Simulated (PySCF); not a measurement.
# C₆H₁₈B₂NaO₆+: NMR shifts, electronic excitations

What do calculations give for the NMR shifts, electronic excitations of C₆H₁₈B₂NaO₆+ (`COB(OC)OC.COB(OC)OC.[Na+]`)?

Programs: PySCF 2.14.0, with routines of our own; each step states its level. All values are computed. Atoms count from 0.

## 1. The system as given

33 atoms, charge 1, multiplicity 1; geometry from: GFN2-xTB.

## 2. NMR shifts: GIAO KT2/pcSseg-1

Job settings and geometry (Å):

```
{"job": {"kind": "nmr", "basis": "pcSseg-1", "pop": false, "xc": "KT2", "scf": {"damp": 0.2}}, "charge": 1, "multiplicity": 1}
C     -0.339234    -2.235486     0.890628
O     -1.152437    -1.524712     1.813883
B     -2.508278    -1.573215     1.803845
O     -3.187635    -2.034729     0.706156
C     -4.592477    -2.249989     0.776018
O     -3.212725    -0.981419     2.807302
C     -2.589359    -0.592641     4.024470
C      0.490542     1.902341    -0.477987
O     -0.923062     1.700466    -0.507666
B     -1.747631     2.250714    -1.478526
O     -3.056398     1.847852    -1.238168
C     -4.072267     2.293961    -2.145041
O     -1.518738     3.028210    -2.529701
C     -0.345285     3.610739    -3.066108
Na    -2.574983     0.568134     0.410673
H     -0.942027    -2.687105     0.101756
H      0.193378    -3.016387     1.435187
H      0.385664    -1.540101     0.465784
H     -4.839182    -2.848103     1.653353
H     -5.126115    -1.295808     0.834725
H     -4.881092    -2.785327    -0.125526
H     -1.965433    -1.400474     4.407305
H     -3.384309    -0.369897     4.733312
H     -1.968850     0.294181     3.866363
H      0.736381     2.963533    -0.530068
H      0.970312     1.371578    -1.303132
H      0.854948     1.498945     0.464911
H     -4.161931     3.379894    -2.104992
H     -3.821193     1.999947    -3.164336
H     -5.009394     1.833423    -1.844303
H     -0.011685     4.440546    -2.441099
H     -0.616461     3.992771    -4.050152
H      0.456541     2.880174    -3.171954
```

Method: GIAO KT2/pcSseg-1 NMR shielding, non-relativistic, gas phase.

Started as:

```bash
$ OMP_NUM_THREADS=1 python large_run.py task.json out
```

This one command runs all jobs of the session in turn.

Output:

```text
damping 0.20 in the first 6 cycles
final grid: 240626 points
cycle   1  E = -915.6911362300  dE =  1.976e+00  |g| = 1.553e+00  |ddm| = 4.747e+00
cycle   2  E = -915.4653561799  dE =  2.258e-01  |g| = 1.887e+00  |ddm| = 2.148e+00
cycle   3  E = -915.1490037745  dE =  3.164e-01  |g| = 2.390e+00  |ddm| = 2.481e+00
cycle   4  E = -914.3862672004  dE =  7.627e-01  |g| = 3.015e+00  |ddm| = 3.347e+00
cycle   5  E = -913.7004226383  dE =  6.858e-01  |g| = 3.793e+00  |ddm| = 3.908e+00
cycle   6  E = -897.7486778063  dE =  1.595e+01  |g| = 7.772e+00  |ddm| = 1.744e+01
cycle   7  E = -831.2235246708  dE =  6.653e+01  |g| = 1.581e+01  |ddm| = 2.058e+01
cycle   8  E = -898.4906790106  dE = -6.727e+01  |g| = 6.598e+00  |ddm| = 1.172e+01
cycle   9  E = -684.5976060865  dE =  2.139e+02  |g| = 1.795e+01  |ddm| = 3.444e+01
cycle  10  E = -835.5727846954  dE = -1.510e+02  |g| = 9.640e+00  |ddm| = 2.791e+01
cycle  11  E = -915.4123077539  dE = -7.984e+01  |g| = 1.793e+00  |ddm| = 1.778e+01
cycle  12  E = -911.2229987665  dE =  4.189e+00  |g| = 3.640e+00  |ddm| = 3.911e+00
cycle  13  E = -915.9683921205  dE = -4.745e+00  |g| = 7.941e-01  |ddm| = 3.710e+00
cycle  14  E = -916.0656700624  dE = -9.728e-02  |g| = 5.105e-01  |ddm| = 8.029e-01
cycle  15  E = -916.0972497250  dE = -3.158e-02  |g| = 3.548e-01  |ddm| = 5.660e-01
cycle  16  E = -916.1173809292  dE = -2.013e-02  |g| = 1.132e-01  |ddm| = 2.408e-01
cycle  17  E = -916.1200954863  dE = -2.715e-03  |g| = 1.704e-02  |ddm| = 8.319e-02
cycle  18  E = -916.1201425181  dE = -4.703e-05  |g| = 9.611e-03  |ddm| = 1.702e-02
cycle  19  E = -916.1201571801  dE = -1.466e-05  |g| = 3.393e-03  |ddm| = 7.396e-03
cycle  20  E = -916.1201587195  dE = -1.539e-06  |g| = 1.580e-03  |ddm| = 3.023e-03
cycle  21  E = -916.1201600752  dE = -1.356e-06  |g| = 3.088e-04  |ddm| = 1.161e-03
cycle  22  E = -916.1201604821  dE = -4.068e-07  |g| = 1.380e-04  |ddm| = 2.595e-04
cycle  23  E = -916.1201586297  dE =  1.852e-06  |g| = 3.697e-05  |ddm| = 9.948e-05
converged SCF energy = -916.1201586297

GIAO shielding tensors (ppm)
atom      isotropic    diamagn.    paramagn.     s11        s22        s33       span
  0 C      128.770     253.191    -124.421     96.231    106.435    183.644     87.413
  1 O      253.542     405.195    -151.653    147.607    280.473    332.545    184.937
  2 B       84.205     212.907    -128.702     82.549     84.353     85.713      3.164
  3 O      260.701     409.296    -148.595    155.647    292.789    333.666    178.019
  4 C      127.958     239.959    -112.001     99.938    102.332    181.604     81.666
  5 O      251.080     400.126    -149.046    152.091    273.347    327.802    175.712
  6 C      128.382     247.189    -118.807     99.935    103.110    182.100     82.165
  7 C      127.156     252.068    -124.912     99.394    100.407    181.668     82.274
  8 O      276.958     404.682    -127.724    194.283    303.928    332.663    138.381
  9 B       86.574     205.651    -119.078     76.970     81.805    100.945     23.975
 10 O      267.587     412.310    -144.724    183.426    295.750    323.584    140.158
 11 C      126.935     236.671    -109.736     97.267    101.050    182.488     85.220
 12 O      256.113     394.678    -138.565    161.338    264.754    342.248    180.910
 13 C      127.908     247.150    -119.241     99.684    102.099    181.942     82.258
 14 Na     575.464     641.013     -65.548    556.982    566.428    602.983     46.001
 15 H       27.036      35.453      -8.417     23.289     25.992     31.826      8.537
 16 H       27.336      31.155      -3.820     22.956     24.927     34.123     11.168
 17 H       27.834      37.983     -10.149     23.389     26.954     33.159      9.770
 18 H       27.496      23.868       3.628     23.547     25.051     33.891     10.344
 19 H       27.832      28.777      -0.945     24.021     25.900     33.575      9.554
 20 H       27.477      27.308       0.169     23.836     25.132     33.464      9.629
 21 H       27.409      29.703      -2.294     23.616     25.024     33.587      9.970
 22 H       27.382      25.937       1.445     23.365     25.243     33.539     10.173
 23 H       27.795      34.894      -7.099     23.572     26.190     33.622     10.050
 24 H       26.976      33.645      -6.669     22.595     25.649     32.684     10.090
 25 H       27.161      36.325      -9.164     23.581     24.931     32.970      9.390
 26 H       27.597      35.618      -8.021     23.124     26.656     33.009      9.885
 27 H       27.577      24.464       3.113     23.672     25.035     34.023     10.351
 28 H       27.528      27.593      -0.065     23.766     25.235     33.583      9.818
 29 H       27.953      27.278       0.675     23.492     26.440     33.927     10.435
 30 H       26.990      28.566      -1.576     23.089     24.687     33.195     10.106
 31 H       27.064      25.214       1.850     22.844     24.987     33.360     10.517
 32 H       26.909      33.353      -6.444     22.386     25.810     32.531     10.145
```

Run time: 49 s. Hardware: 1 thread of Arm Neoverse V1, shared host; peak memory 0.61 GiB.

Shifts follow as δ = σ(reference) − σ, with reference shieldings (ppm) from runs at the same level and on the same kind of geometry: ¹H TMS 31.62, ¹³C TMS 185.6, ¹⁷O H2O 332.3, ¹¹B BF3·OEt2 99.3. The references are single molecules in the gas phase, so shifts against H2O, NH3, PH3, H3PO4 or CFCl3 are not on the usual liquid scales and can be off by tens of ppm. Atoms listed in one row are averaged.

```
                              atoms                              environment  σ (ppm)  δ (ppm)
           C0, C4, C6, C7, C11, C13                methyl carbon bonded to O    127.9     57.7
H15, H16, H17, H18, H19 and 13 more  hydrogen on a methyl carbon bonded to O    27.41     4.21
           O1, O3, O5, O8, O10, O12                    oxygen bonded to C, B    261.0     71.3
                             B2, B9                                              85.4     13.9
                               Na14                                               575        –
```

## 3. Electronic excitations: TDA BLYP/6-31G*

Settings changed since step 2:

```diff
@@ -1,2 +1,2 @@
-{"job": {"kind": "nmr", "basis": "pcSseg-1", "pop": false, "xc": "KT2", "scf": {"damp": 0.2}}, "charge": 1, "multiplicity": 1}
+{"job": {"kind": "uv", "basis": "6-31G*", "grid": 1, "kgrid": 1, "vcut": 0.3, "nstates": 3, "ntriplets": 2, "tda": true, "delta": [], "pop": false, "xc": "BLYP"}, "charge": 1, "multiplicity": 1}
 C     -0.339234    -2.235486     0.890628
```

With the program's defaults for keys left out, this is: TDA BLYP/6-31G*, vertical, gas phase, core orbitals frozen in the response, virtual orbitals cut by energy.

Output:

```text
start: PBE on a coarse grid of 26672 points
cycle   1  E = -901.6775347620  dE =  1.843e+00  |g| = 1.379e+00  |ddm| = 5.065e+00
cycle   2  E = -900.8070948493  dE =  8.704e-01  |g| = 2.519e+00  |ddm| = 3.062e+00
cycle   3  E = -902.0385012435  dE = -1.231e+00  |g| = 1.876e-01  |ddm| = 2.148e+00
cycle   4  E = -902.0445817388  dE = -6.080e-03  |g| = 9.020e-02  |ddm| = 1.911e-01
cycle   5  E = -902.0462256824  dE = -1.644e-03  |g| = 3.259e-02  |ddm| = 8.198e-02
cycle   6  E = -902.0463881496  dE = -1.625e-04  |g| = 1.404e-02  |ddm| = 2.904e-02
cycle   7  E = -902.0464295320  dE = -4.138e-05  |g| = 1.529e-03  |ddm| = 9.988e-03
final grid: 113846 points
cycle   8  E = -902.6304498098  dE =  4.570e-05  |g| = 1.404e-01  |ddm| = 2.821e-01
cycle   9  E = -902.6213841123  dE =  9.066e-03  |g| = 2.638e-01  |ddm| = 2.377e-01
cycle  10  E = -902.6339383707  dE = -1.255e-02  |g| = 1.077e-02  |ddm| = 1.667e-01
cycle  11  E = -902.6339689239  dE = -3.055e-05  |g| = 3.021e-03  |ddm| = 1.480e-02
cycle  12  E = -902.6339719585  dE = -3.035e-06  |g| = 1.540e-03  |ddm| = 2.864e-03
cycle  13  E = -902.6339691022  dE =  2.856e-06  |g| = 2.115e-04  |ddm| = 1.142e-03
cycle  14  E = -902.6339710311  dE = -1.929e-06  |g| = 8.506e-05  |ddm| = 2.243e-04
converged SCF energy = -902.6339710311

Static polarisability (au): isotropic 98.620, principal 85.408 101.723 108.729

Singlet excitations
state   eV       nm        f      main configurations
  1   5.5927    221.7   0.00066   H->L 0.99
  2   5.6295    220.2   0.00157   H-1->L 0.99
  3   5.8591    211.6   0.00071   H-2->L 1.00

Triplet excitations (Tamm-Dancoff, eV): 5.5106 5.5419
```

It took 25 s on 1 thread of Arm Neoverse V1, shared host; peak memory 0.56 GiB.

The orbitals next to the gap, with their largest atomic shares:

| orbital | eV | atoms |
| --- | --- | --- |
| HOMO−4 | -10.55 | O12 49 %, O8 13 %, C13 11 % |
| HOMO−3 | -10.32 | O12 41 %, O8 28 %, C13 7 % |
| HOMO−2 | -10.16 | O10 50 %, O8 14 %, O12 8 % |
| HOMO−1 | -9.91 | O3 41 %, O5 26 %, H19 6 % |
| HOMO | -9.88 | O1 42 %, O5 24 %, C0 7 % |
| LUMO | -4.33 | Na14 76 % |
| LUMO+1 | -3.18 | Na14 69 %, C7 7 % |
| LUMO+2 | -3.02 | Na14 75 % |
| LUMO+3 | -2.80 | Na14 53 %, B9 11 % |

Ground-state properties from the same run:

```
           property  computed
polarisability (Å³)     14.61
 HOMO–LUMO gap (eV)      5.55
      −ε(HOMO) (eV)      9.88
```

## 4. NMR shifts: GIAO BP86/MINI

Settings changed since step 3:

```diff
@@ -1,2 +1,2 @@
-{"job": {"kind": "uv", "basis": "6-31G*", "grid": 1, "kgrid": 1, "vcut": 0.3, "nstates": 3, "ntriplets": 2, "tda": true, "delta": [], "pop": false, "xc": "BLYP"}, "charge": 1, "multiplicity": 1}
+{"job": {"kind": "nmr", "basis": "MINI", "pop": false, "xc": "BP86", "scf": {"damp": 0.1}}, "charge": 1, "multiplicity": 1}
 C     -0.339234    -2.235486     0.890628
```

Method: GIAO BP86/MINI NMR shielding, non-relativistic, gas phase.

Output:

```text
damping 0.10 in the first 6 cycles
final grid: 240626 points
cycle   1  E = -895.9439252361  dE =  2.507e+00  |g| = 9.851e-01  |ddm| = 8.009e+00
cycle   2  E = -895.8640321631  dE =  7.989e-02  |g| = 1.156e+00  |ddm| = 3.178e+00
cycle   3  E = -895.8112040591  dE =  5.283e-02  |g| = 1.181e+00  |ddm| = 3.405e+00
cycle   4  E = -895.5320051301  dE =  2.792e-01  |g| = 1.599e+00  |ddm| = 3.937e+00
cycle   5  E = -895.4462873408  dE =  8.572e-02  |g| = 1.535e+00  |ddm| = 4.553e+00
cycle   6  E = -891.2231097581  dE =  4.223e+00  |g| = 4.294e+00  |ddm| = 7.628e+00
cycle   7  E = -870.4554321715  dE =  2.077e+01  |g| = 5.152e+00  |ddm| = 1.467e+01
cycle   8  E = -859.2857565551  dE =  1.117e+01  |g| = 4.726e+00  |ddm| = 2.292e+01
cycle   9  E = -844.3642587486  dE =  1.492e+01  |g| = 5.531e+00  |ddm| = 2.616e+01
cycle  10  E = -895.7404637790  dE = -5.138e+01  |g| = 1.247e+00  |ddm| = 1.820e+01
cycle  11  E = -895.9907068369  dE = -2.502e-01  |g| = 9.854e-01  |ddm| = 3.014e+00
cycle  12  E = -896.2392050232  dE = -2.485e-01  |g| = 2.396e-01  |ddm| = 1.103e+00
cycle  13  E = -896.2534572185  dE = -1.425e-02  |g| = 1.595e-01  |ddm| = 4.375e-01
cycle  14  E = -896.2594984563  dE = -6.041e-03  |g| = 6.759e-02  |ddm| = 2.277e-01
cycle  15  E = -896.2608600996  dE = -1.362e-03  |g| = 2.106e-02  |ddm| = 1.191e-01
cycle  16  E = -896.2609708953  dE = -1.108e-04  |g| = 9.743e-03  |ddm| = 4.086e-02
cycle  17  E = -896.2609994747  dE = -2.858e-05  |g| = 4.970e-03  |ddm| = 2.231e-02
cycle  18  E = -896.2610042916  dE = -4.817e-06  |g| = 2.372e-03  |ddm| = 1.060e-02
cycle  19  E = -896.2610061489  dE = -1.857e-06  |g| = 2.157e-04  |ddm| = 4.338e-03
cycle  20  E = -896.2610078835  dE = -1.735e-06  |g| = 1.436e-04  |ddm| = 5.335e-04
cycle  21  E = -896.2610074149  dE =  4.686e-07  |g| = 5.595e-05  |ddm| = 2.628e-04
converged SCF energy = -896.2610074149

GIAO shielding tensors (ppm)
atom      isotropic    diamagn.    paramagn.     s11        s22        s33       span
  0 C      157.427     244.015     -86.588    132.272    137.823    202.185     69.914
  1 O      326.862     370.633     -43.772    133.841    368.671    478.073    344.232
  2 B      130.557     199.235     -68.679    125.765    132.565    133.340      7.575
  3 O      335.757     372.850     -37.093    149.168    384.981    473.124    323.956
  4 C      156.442     235.676     -79.234    133.646    135.238    200.442     66.796
  5 O      322.265     387.643     -65.377    134.308    365.333    467.155    332.846
  6 C      156.791     240.402     -83.611    133.907    135.006    201.459     67.552
  7 C      157.176     242.992     -85.815    135.231    136.758    199.541     64.310
  8 O      359.678     366.655      -6.977    232.798    419.721    426.515    193.718
  9 B      133.802     195.417     -61.615    118.443    136.465    146.498     28.055
 10 O      348.816     375.599     -26.783    234.281    404.199    407.967    173.686
 11 C      156.377     234.742     -78.365    133.382    134.074    201.675     68.293
 12 O      334.257     388.730     -54.473    156.684    360.063    486.025    329.342
 13 C      157.219     238.227     -81.008    133.740    136.036    201.879     68.139
 14 Na     634.897     616.666      18.231    627.529    634.054    643.109     15.580
 15 H       26.865      26.158       0.707     21.909     26.911     31.776      9.867
 16 H       26.603      27.528      -0.925     21.364     23.944     34.500     13.136
 17 H       27.349      22.985       4.364     22.082     26.536     33.428     11.346
 18 H       26.864      29.818      -2.954     21.806     24.910     33.878     12.072
 19 H       27.473      25.666       1.807     22.996     26.097     33.326     10.330
 20 H       26.843      25.672       1.171     22.218     24.129     34.183     11.965
 21 H       26.814      26.924      -0.110     22.076     24.808     33.559     11.483
 22 H       26.713      29.802      -3.089     21.590     24.237     34.312     12.722
 23 H       27.374      22.148       5.226     22.424     26.473     33.224     10.799
 24 H       26.911      28.212      -1.302     21.919     26.101     32.712     10.793
 25 H       27.018      23.743       3.275     23.640     24.573     32.841      9.202
 26 H       26.981      23.559       3.422     21.130     26.508     33.307     12.177
 27 H       26.898      28.422      -1.524     22.136     24.538     34.021     11.885
 28 H       26.926      25.175       1.751     22.267     24.920     33.590     11.323
 29 H       27.161      26.070       1.091     20.857     26.185     34.441     13.584
 30 H       26.722      27.029      -0.308     22.159     24.497     33.508     11.349
 31 H       26.272      28.824      -2.552     20.974     23.628     34.214     13.240
 32 H       26.807      22.529       4.277     21.754     26.371     32.295     10.540
```

Wall time 11 s (1 thread of Arm Neoverse V1, shared host); peak memory 0.5 GiB.

## 5. NMR shifts: B3LPY/pcSseg-1

Settings changed since step 4:

```diff
@@ -1,2 +1,2 @@
-{"job": {"kind": "nmr", "basis": "MINI", "pop": false, "xc": "BP86", "scf": {"damp": 0.1}}, "charge": 1, "multiplicity": 1}
+{"job": {"kind": "nmr", "basis": "pcSseg-1", "pop": false, "xc": "B3LPY", "gauge": [0, 0, 50], "scf": {"max_cycle": 52}}, "charge": 1, "multiplicity": 1}
 C     -0.339234    -2.235486     0.890628
```

With the program's defaults for keys left out, this is: B3LPY/pcSseg-1.

Output:

```text
KeyError: "LibXCFunctional: name 'B3LPY' not found."
```

Hardware: 1 thread of Arm Neoverse V1, shared host.

Why it failed: No functional is called B3LPY: the name is misspelt. Cure: type the name correctly.

(Part 1 of 2 ends here.)
